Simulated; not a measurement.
**PBE/def2-SVP (core potential) run of CH3CdCl (SMILES [CH3][Cd][Cl])**

Aim: the electronic atomisation energy of CH3CdCl at PBE/def2-SVP (core potential), from 5 runs. 

Program for the calculation: unnamed code.

42 further runs of the same task are left out: 4 that didn't finish, 38 set aside as unsound or not needed. Runs told in other sessions of the task aren't counted.

### Step 1. The molecule

The species is CH3CdCl (6 atoms), meant as a singlet with charge 0. As SMILES, `[CH3][Cd][Cl]`. Geometry: relaxed at PBE0-D4/def2-TZVP.

Bond lengths: C1–Cd2 2.094 Å, Cd2–Cl3 2.292 Å, C1–H4 1.090 Å, C1–H5 1.090 Å, C1–H6 1.090 Å. Angles: C1–Cd2–Cl3 180.0°, Cd2–C1–H4 109.6°, Cd2–C1–H5 109.6°, Cd2–C1–H6 109.6°, H4–C1–H5 109.3°, H4–C1–H6 109.3°, H5–C1–H6 109.3°.

### Step 2. A single-point energy at PBE/def2-SVP (core potential)

molecule.yaml

```yaml
crystal:
  periodic: [false, false, false]
  atoms:
    - {symbol: C, position_ang: [-0.375000, 0.772500, -0.220900]}
    - {symbol: Cd, position_ang: [0.516500, -1.055600, 0.276900]}
    - {symbol: Cl, position_ang: [1.492700, -3.056900, 0.821800]}
    - {symbol: H, position_ang: [-1.188500, 0.602900, -0.926000]}
    - {symbol: H, position_ang: [-0.769800, 1.244100, 0.678700]}
    - {symbol: H, position_ang: [0.366100, 1.428900, -0.676600]}
basis:
  gaussian: {orbitals: def2-SVP}
output: {orbitals: {seedname: orbitals}}
accuracy: high
hamiltonian: {xc: pbe}
```

Started as:

```bash
$ dft run molecule.yaml --threads 1 --pin off --max-ram 2610MiB --events-out events.jsonl --progress --plain --runs-dir runs
```

What it wrote:

```text
Warning: RAYON_NUM_THREADS=1 ignored (pool sized by the plan → 1); use --threads N
Functional definition: PBE
  name "PBE"
  parameter kappa = 0.804
  parameter beta = 0.06672455060314922
  exchange = pbe_x(kappa = kappa, mu = beta*pi^2/3)
  correlation = pbe_c(beta = beta)
1696 factors; integrals over basis functions are off by at most 7.9e-9 eV
mean field evaluation 1: about -18152.4046 eV, gradient 6.2e1 eV
mean field evaluation 2: about -18126.7264 eV, gradient 1.0e2 eV
mean field evaluation 4: about -18162.1791 eV, gradient 1.1e1 eV
mean field evaluation 8: about -18162.4890 eV, gradient 6.4e-1 eV
mean field evaluation 16: about -18162.4901 eV, gradient 1.6e-5 eV
mean field -18162.49007475 eV, -667.4591992693 hartree, gradient 8.2e-9 eV, S^2 0.000000; 0 other end points of the search recorded, 0 dependent functions left out
reference -18162.49007843 eV, -667.4591994045 hartree; 23, 23 occupied and 55, 55 virtual orbitals, 1696 factors
Total energy: -18162.49007843 eV, -667.4591994045 hartree
```

It took 4.8 s on 1 thread of Arm Neoverse V2, shared host; peak memory 0.2 GiB.

### Step 3. The C atom at the same level

run.yaml

```yaml
crystal:
  periodic: [false, false, false]
  atoms:
    - {symbol: C, position_ang: [0.000000, 0.000000, 0.000000]}
basis:
  gaussian:
    orbitals: def2-SVP
magnetization:
  spin_polarized: true
  initial_magnetization: 2
hamiltonian:
  xc: pbe
accuracy: high
```

Run the same way, it converges to -37.75124 Eh (log not shown).

### Step 4. The Cd atom at the same level

in.yaml

```yaml
crystal:
  periodic: [false, false, false]
  atoms:
    - {symbol: Cd, position_ang: [0.000000, 0.000000, 0.000000]}
basis:
  gaussian:
    orbitals: def2-SVP
hamiltonian:
  xc: {name: PBE}
accuracy: high
```

Run the same way, it converges to -167.74645 Eh (log not shown).

### Step 5. The Cl atom

input.yaml

```yaml
crystal:
  periodic: [false, false, false]
  atoms:
    - {symbol: Cl, position_ang: [0.000000, 0.000000, 0.000000]}
basis:
  gaussian: {orbitals: def2-SVP}
magnetization: {spin_polarized: true, initial_magnetization: 1}
hamiltonian: {xc: {name: PBE}}
accuracy: high
```

Run the same way, it converges to -459.79702 Eh (log not shown).

### Step 6. The H atom at the same level

in.yaml

```yaml
crystal:
  periodic: [false, false, false]
  atoms:
    - {symbol: H, position_ang: [0.000000, 0.000000, 0.000000]}
basis:
  gaussian:
    orbitals: def2-SVP
magnetization:
  spin_polarized: true
  initial_magnetization: 1
accuracy: high
hamiltonian:
  xc: {name: PBE}
```

Run the same way, it converges to -0.49863 Eh (log not shown).

### Step 7. Outcome

At PBE/def2-SVP (core potential):

| quantity | value |
| --- | --- |
| molecule: total energy | -667.45920 Eh |
| molecule: HOMO energy | -6.74 eV |
| molecule: LUMO energy | -1.46 eV |
| molecule: HOMO–LUMO gap | 5.28 eV |
| C atom: total energy | -37.75124 Eh |
| C atom: ⟨S²⟩ | 2.002 |
| Cd atom: total energy | -167.74645 Eh |
| Cl atom: total energy | -459.79702 Eh |
| Cl atom: ⟨S²⟩ | 0.752 |
| H atom: total energy | -0.49863 Eh |
| H atom: ⟨S²⟩ | 0.750 |
| electronic atomisation energy | 18.194 eV |

**Reading.** Taking the molecule apart into free atoms costs 18.19 eV (1755 kJ/mol), before zero-point energy and without spin-orbit coupling.
